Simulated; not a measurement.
# A Se vacancy in rocksalt MgSe, 63 atoms, charge 0, part 2 of 2

PAW. The steps go on from the part before.

### 5 HSE06 on the same atoms

Contents of in.yaml:

```yaml
crystal:
  lattice:
    - [10.899494, 0.000000, 0.000000]
    - [0.000000, 10.899494, 0.000000]
    - [0.000000, 0.000000, 10.899494]
  atoms:
    - { symbol: Se, position: [0.249526, 0.997889, 0.008374] }
    - { symbol: Se, position: [0.251056, 0.010676, 0.501081] }
    - { symbol: Se, position: [0.253239, 0.501810, 0.998238] }
    - { symbol: Se, position: [0.751958, 0.001208, 0.001990] }
    - { symbol: Se, position: [0.758344, 0.997883, 0.499552] }
    - { symbol: Se, position: [0.758110, 0.501469, 0.008155] }
    - { symbol: Se, position: [0.748123, 0.501779, 0.503327] }
    - { symbol: Se, position: [0.000036, 0.251731, 0.003167] }
    - { symbol: Se, position: [0.006984, 0.257522, 0.501990] }
    - { symbol: Se, position: [0.002281, 0.750155, 0.002694] }
    - { symbol: Se, position: [0.010380, 0.743648, 0.502332] }
    - { symbol: Se, position: [0.499094, 0.254054, 0.991814] }
    - { symbol: Se, position: [0.510793, 0.238856, 0.486010] }
    - { symbol: Se, position: [0.500251, 0.754018, 0.997593] }
    - { symbol: Se, position: [0.501302, 0.753453, 0.496926] }
    - { symbol: Se, position: [0.002311, 0.000687, 0.252365] }
    - { symbol: Se, position: [0.993288, 0.000482, 0.750001] }
    - { symbol: Se, position: [0.007443, 0.501114, 0.257491] }
    - { symbol: Se, position: [0.981014, 0.500865, 0.748778] }
    - { symbol: Se, position: [0.499960, 0.000484, 0.243298] }
    - { symbol: Se, position: [0.495131, 0.004265, 0.745118] }
    - { symbol: Se, position: [0.498703, 0.500833, 0.231176] }
    - { symbol: Se, position: [0.392129, 0.473084, 0.642316] }
    - { symbol: Se, position: [0.251929, 0.257533, 0.256973] }
    - { symbol: Se, position: [0.236086, 0.238982, 0.760743] }
    - { symbol: Se, position: [0.252299, 0.743644, 0.260449] }
    - { symbol: Se, position: [0.246845, 0.753478, 0.751374] }
    - { symbol: Se, position: [0.753084, 0.251707, 0.250103] }
    - { symbol: Se, position: [0.741843, 0.254051, 0.749141] }
    - { symbol: Se, position: [0.752669, 0.750150, 0.252315] }
    - { symbol: Se, position: [0.747529, 0.753995, 0.750288] }
    - { symbol: Mg, position: [0.000581, 0.001291, 0.000383] }
    - { symbol: Mg, position: [0.004820, 0.002472, 0.501862] }
    - { symbol: Mg, position: [0.000254, 0.500786, 0.004075] }
    - { symbol: Mg, position: [0.986997, 0.499787, 0.502379] }
    - { symbol: Mg, position: [0.501267, 0.001334, 0.990820] }
    - { symbol: Mg, position: [0.505629, 0.998819, 0.496753] }
    - { symbol: Mg, position: [0.509164, 0.503574, 0.967333] }
    - { symbol: Mg, position: [0.518822, 0.505108, 0.460236] }
    - { symbol: Mg, position: [0.250709, 0.248043, 0.004633] }
    - { symbol: Mg, position: [0.265260, 0.265339, 0.515221] }
    - { symbol: Mg, position: [0.252839, 0.752607, 0.004603] }
    - { symbol: Mg, position: [0.256698, 0.771915, 0.506760] }
    - { symbol: Mg, position: [0.749941, 0.251248, 0.999999] }
    - { symbol: Mg, position: [0.754647, 0.248016, 0.500754] }
    - { symbol: Mg, position: [0.750191, 0.751573, 0.000227] }
    - { symbol: Mg, position: [0.754540, 0.752598, 0.502880] }
    - { symbol: Mg, position: [0.251822, 0.002464, 0.254849] }
    - { symbol: Mg, position: [0.246762, 0.998884, 0.755648] }
    - { symbol: Mg, position: [0.252320, 0.499793, 0.237098] }
    - { symbol: Mg, position: [0.210057, 0.505076, 0.768974] }
    - { symbol: Mg, position: [0.750334, 0.001278, 0.250615] }
    - { symbol: Mg, position: [0.740813, 0.001315, 0.751295] }
    - { symbol: Mg, position: [0.754031, 0.500770, 0.250308] }
    - { symbol: Mg, position: [0.717241, 0.503562, 0.759225] }
    - { symbol: Mg, position: [0.001757, 0.250182, 0.251827] }
    - { symbol: Mg, position: [0.991493, 0.248312, 0.752219] }
    - { symbol: Mg, position: [0.001605, 0.751931, 0.251636] }
    - { symbol: Mg, position: [0.993637, 0.752896, 0.752680] }
    - { symbol: Mg, position: [0.502161, 0.248281, 0.241463] }
    - { symbol: Mg, position: [0.487635, 0.252269, 0.737595] }
    - { symbol: Mg, position: [0.502640, 0.752901, 0.243700] }
    - { symbol: Mg, position: [0.494328, 0.698215, 0.744404] }
  symmetry: { detect: false }
kpoints:
  mp_grid: { grid: [1, 1, 1], shift: [0.25, 0.25, 0.25] }
hamiltonian:
  xc: hse06
scf:
  occupations: { method: fermi_dirac, width: 0.01 }
output:
  forces: true
  eigenvalues: true
  populations: true
  eigenstates: { kpoints: [[0.25, 0.25, 0.25]], e_range: [-6.0, 6.0], localisation: true }
```

Run with:

```sh
> dft run in.yaml --threads 8 --pin off --max-ram 118750MiB --runs-dir r --events-out ev --progress --plain --backend cuda --devices 0, --max-vram 170GiB
```

Only the run's report was kept, not its log:

```csv
item,value
plane waves,25341
k points,1
bands,490
electrons,816
SCF iterations,23
outer exchange loops,2
free energy (eV),-231238.1688
E at zero smearing (eV),-231238.1688
Fermi energy (eV),9.598
largest force (eV/Å),0.241 on atom 23
```

Wall time 25 s (1 × NVIDIA GB200 with 8 threads of Arm Neoverse-V2, shared host); peak host memory 4.3 GiB.

Top filled level 9.106 eV, lowest empty level 10.089 eV: 0.98 eV apart at the single k point (¼, ¼, ¼).

The states next to the gap (eigenstates.tsv), from the top filled level:

```csv
level (eV),spin,filling,atoms sharing it,main element,its share,largest atom
0.00,both,2.00,13.3,Mg,0.65,Mg38 (0.15)
0.98,both,0.00,22.8,Mg,0.65,Mg50 (0.11)
1.29,both,0.00,30.2,Mg,0.68,–
1.36,both,0.00,31.1,Mg,0.68,–
1.42,both,0.00,35.6,Mg,0.66,–
```

### 6 What came out

What follows sums up all 2 parts.

```
                   level         time  top filled to lowest empty (eV)
      PBEsol, relaxation  3.6 s (GPU)                             1.29
                   HSE06   26 s (GPU)                             1.87
HSE06, at the band's top   25 s (GPU)                             0.98
```

| quantity | value |
| --- | --- |
| relaxation | 4 recorded steps, 0.23 eV gained |
| largest shift | 0.13 Å (Mg51) |
| barrier forwards, backwards | 2.63, 2.63 eV |
| jump | Se by 3.81 Å |
| band iterations | 17 |
| top less start by HSE06 | 2.92 eV |

**Reading.** Relaxation gains 0.23 eV, with shifts up to 0.13 Å (Mg51). The PBEsol barrier is 2.63 eV forwards and 2.63 eV back, about 102 times kT at 300 K. The cell's size and k points aren't converged for it. The top is a first-order saddle. On the same two geometries HSE06 gives 2.92 eV. At the same k points, PBEsol gives a spacing 0.58 eV smaller than the 1.87 eV of HSE06. In a defect cell this spacing can involve defect levels, so it need not be the gap. Spin–orbit coupling is left out, which matters for the band edges of the heavier elements here.
